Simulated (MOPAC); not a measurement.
**PM6 run of C2H6AlClS (SMILES C[S][Al]([CH3])[Cl])**

Aim: the vertical ionisation energy of C2H6AlClS at PM6, from 2 runs. 

Program for the calculation: MOPAC 23.2.5.

9 further runs of the same task are left out: 9 set aside as unsound or not needed.

## Step 1: The molecule

C2H6AlClS: 11 atoms, total charge 0, spin state singlet. SMILES: `C[S][Al]([CH3])[Cl]`. The shape was relaxed beforehand at PM6. This is one conformer, not always the lowest.

Bond lengths: C1–S2 1.820 Å, S2–Al3 2.148 Å, Al3–C4 1.928 Å, Al3–Cl5 2.099 Å, C1–H6 1.097 Å, C1–H7 1.097 Å, C1–H8 1.098 Å, C4–H9 1.095 Å, C4–H10 1.095 Å, C4–H11 1.093 Å. Some angles: C1–S2–Al3 98.9°, S2–Al3–C4 125.0°, S2–Al3–Cl5 116.9°, C4–Al3–Cl5 118.1°, S2–C1–H6 112.4°, S2–C1–H7 112.5°, S2–C1–H8 107.5°, Al3–C4–H9 109.6°, Al3–C4–H10 109.5°, Al3–C4–H11 110.6°.

## Step 2: Vibrational wavenumbers at PM6

c2h6alcls.mop

```
PM6 THERMO(298,398,100) FORCE THREADS=1 AUX(PRECISION=6)
job C2H6AlClS

C     -1.548460 1     1.617406 1     0.825745 1
S     -1.526474 1     0.140644 1    -0.237508 1
Al     0.568529 1    -0.320222 1    -0.122183 1
C      1.424901 1    -1.800541 1    -1.011385 1
Cl     1.757159 1     0.951811 1     1.050812 1
H     -1.228447 1     1.399112 1     1.852044 1
H     -0.920357 1     2.426352 1     0.432693 1
H     -2.583622 1     1.980975 1     0.864279 1
H      2.008275 1    -2.377546 1    -0.286665 1
H      2.106423 1    -1.421399 1    -1.779828 1
H      0.680617 1    -2.450358 1    -1.479277 1
```

Command:

```bash
$ mopac c2h6alcls.mop
```

c2h6alcls.out:

```text
MOPAC v23.2.5
PM6 CALCULATION RESULTS
[...]
           Empirical Formula: C2 H6 S Al Cl  =    11 atoms
      MOLECULAR POINT GROUP   :   C1
[...]
 DIPOLE           X         Y         Z       TOTAL
 POINT-CHG.     1.214    -0.090    -0.003     1.218
 HYBRID        -0.492    -0.260    -0.006     0.556
 SUM            0.723    -0.350    -0.009     0.803
          GRADIENT NORM =   0.04212
[...]
          ZERO POINT ENERGY      44.918 KCAL/MOL
[...]
 FREQUENCY            27.39         C  4 -- H 10         +33.7% (999.0%)      0.0%
[...]
 FREQUENCY            53.13         C  1 -- S  2         +20.4% (944.0%)      0.0%
[...]
 FREQUENCY          2705.61         C  4 -- H 10         +53.7% ( 75.5%)     98.4%
[...]
 FREQUENCY          2711.54         C  4 -- H 11         +64.3% ( 82.5%)     99.5%
[...]
 FREQUENCY          2770.99         C  1 -- H  8         +34.3% ( 56.2%)     96.2%
[...]
 FREQUENCY          2791.66         C  4 -- H 11         +33.8% ( 56.0%)     96.1%
[...]
   TEMP. (K)   PARTITION FUNCTION   H.O.F.    ENTHALPY  HEAT CAPACITY ENTROPY
                                   KCAL/MOL   CAL/MOLE    CAL/K/MOL  CAL/K/MOL
 298.00  VIB.     0.1245D+04                  3500.5260    19.4400    25.9093
         ROT.     0.3598D+06                   888.2803     2.9808    28.4038
         INT.     0.4480D+09                  4388.8063    22.4208    54.3131
         TRA.     0.1344D+28                  1480.4672     4.9680    40.3705
         TOT.                      -80.995    5869.2735    27.3888    94.6837
 298.00  VIB.     0.1245D+04                  3500.5260    19.4400    25.9093
         ROT.     0.3598D+06                   888.2803     2.9808    28.4038
[...]
           FORCE CONSTANT IN CARTESIAN COORDINATES (Millidynes/A)
    ATOM   CHEMICAL       X               Y               Z
   NUMBER   SYMBOL  FORCE CONSTANT  FORCE CONSTANT  FORCE CONSTANT
      1       C        4.746828        5.919920        5.726743
      2       S        3.757520        4.188294        0.315284
      3      Al        6.333674        5.596484        0.887958
      4       C        6.449202        6.080742        5.798814
      5      Cl        2.535081        1.431974        0.059654
      6       H        1.197165        1.219255        2.860805
      7       H        1.200264        1.230514        2.848695
      8       H        0.997176        3.739735        0.506786
      9       H        0.630700        2.181938        2.503026
     10       H        0.694831        1.386478        3.221630
[...]
 * JOB ENDED NORMALLY *
[...]
```

It took 0.42 s on 1 thread of Intel Xeon Platinum 8375C at 2.90GHz (Ice Lake), shared host.

## Step 3: The doublet cation: the energy at PM6

run.mop

```
PM6 UHF 1SCF DOUBLET DISP CHARGE=1 AUX(PRECISION=6) T=10M THREADS=1
PM6 energy

C     -1.548460 +1     1.617406 +1     0.825745 +1
S     -1.526474 +1     0.140644 +1    -0.237508 +1
Al     0.568529 +1    -0.320222 +1    -0.122183 +1
C      1.424901 +1    -1.800541 +1    -1.011385 +1
Cl     1.757159 +1     0.951811 +1     1.050812 +1
H     -1.228447 +1     1.399112 +1     1.852044 +1
H     -0.920357 +1     2.426352 +1     0.432693 +1
H     -2.583622 +1     1.980975 +1     0.864279 +1
H      2.008275 +1    -2.377546 +1    -0.286665 +1
H      2.106423 +1    -1.421399 +1    -1.779828 +1
H      0.680617 +1    -2.450358 +1    -1.479277 +1
```

Command:

```bash
$ mopac run.mop
```

run.out:

```text
MOPAC v23.2.5
PM6 CALCULATION RESULTS
[...]
           Empirical Formula: C2 H6 S Al Cl  =    11 atoms
      MOLECULAR POINT GROUP   :   C1
[...]
     SCF FIELD WAS ACHIEVED
[...]
                              SUM =        124.21033 KCAL/MOL = FINAL HEAT OF FORMATION
          TOTAL ENERGY            =       -801.17370 EV
          ELECTRONIC ENERGY       =      -2591.08946 EV
          CORE-CORE REPULSION     =       1789.91577 EV
          COSMO AREA              =        150.34 SQUARE ANGSTROMS
          COSMO VOLUME            =        146.57 CUBIC ANGSTROMS
          IONIZATION POTENTIAL    =         14.891357 EV
          ALPHA SOMO LUMO (EV)    =        -14.945 -6.158
          BETA  SOMO LUMO (EV)    =        -14.891 -8.491
          NO. OF ALPHA ELECTRONS  =         15
          NO. OF BETA  ELECTRONS  =         14
          MOLECULAR WEIGHT        =        124.5639         POINT GROUP:  C1
[...]
                             CARTESIAN COORDINATES
   1    C       -1.548460000     1.617406000     0.825745000
   2    S       -1.526474000     0.140644000    -0.237508000
   3   Al        0.568529000    -0.320222000    -0.122183000
   4    C        1.424901000    -1.800541000    -1.011385000
   5   Cl        1.757159000     0.951811000     1.050812000
   6    H       -1.228447000     1.399112000     1.852044000
   7    H       -0.920357000     2.426352000     0.432693000
   8    H       -2.583622000     1.980975000     0.864279000
   9    H        2.008275000    -2.377546000    -0.286665000
  10    H        2.106423000    -1.421399000    -1.779828000
  11    H        0.680617000    -2.450358000    -1.479277000
           Empirical Formula: C2 H6 S Al Cl  =    11 atoms
[...]
              NET ATOMIC CHARGES AND DIPOLE CONTRIBUTIONS
  ATOM NO.   TYPE          CHARGE      No. of ELECS.   s-Pop       p-Pop       d-Pop
    1          C          -0.572387        4.5724     1.11712     3.45526
    2          S           0.441784        5.5582     1.90890     3.49240     0.15691
    3         Al           0.821563        2.1784     0.91129     1.20783     0.05932
    4          C          -0.710800        4.7108     1.11746     3.59334
    5         Cl          -0.297008        7.2970     1.99027     5.30254     0.00420
    6          H           0.241789        0.7582     0.75821
    7          H           0.241778        0.7582     0.75822
    8          H           0.232249        0.7678     0.76775
    9          H           0.208646        0.7914     0.79135
   10          H           0.206142        0.7939     0.79386
   11          H           0.186244        0.8138     0.81376
 DIPOLE           X         Y         Z       TOTAL
 POINT-CHG.    -5.832    -0.992    -1.972     6.236
 HYBRID        -0.549     0.498     0.237     0.778
 SUM           -6.381    -0.494    -1.735     6.631
[...]
                    (S**2)  =    0.756331
[...]
 * JOB ENDED NORMALLY *
[...]
```

Wall time 0.04 s (1 thread of Intel Xeon Platinum 8375C at 2.90GHz (Ice Lake), shared host).

## Step 4: Outcome

Level: PM6.

```
                                          quantity           value
                     run 2, PM6: heat of formation  -81.0 kcal/mol
            run 2, PM6: lowest harmonic wavenumber         27 cm⁻¹
           run 2, PM6: highest harmonic wavenumber       2792 cm⁻¹
                     run 2, PM6: zero-point energy    187.9 kJ/mol
                      doublet cation: total energy    -29.44259 Eh
        doublet cation: HOMO energy (over α and β)       -14.89 eV
        doublet cation: LUMO energy (over α and β)        -8.49 eV
                 doublet cation: heat of formation  124.2 kcal/mol
                              doublet cation: ⟨S²⟩           0.756
vertical ionisation energy (to the doublet cation)        8.899 eV
```

What this shows: Removing an electron at fixed nuclei costs 8.90 eV (205 kcal/mol). All 27 modes (run 2, PM6) are real, though the softest (27 cm⁻¹) is within numerical noise.
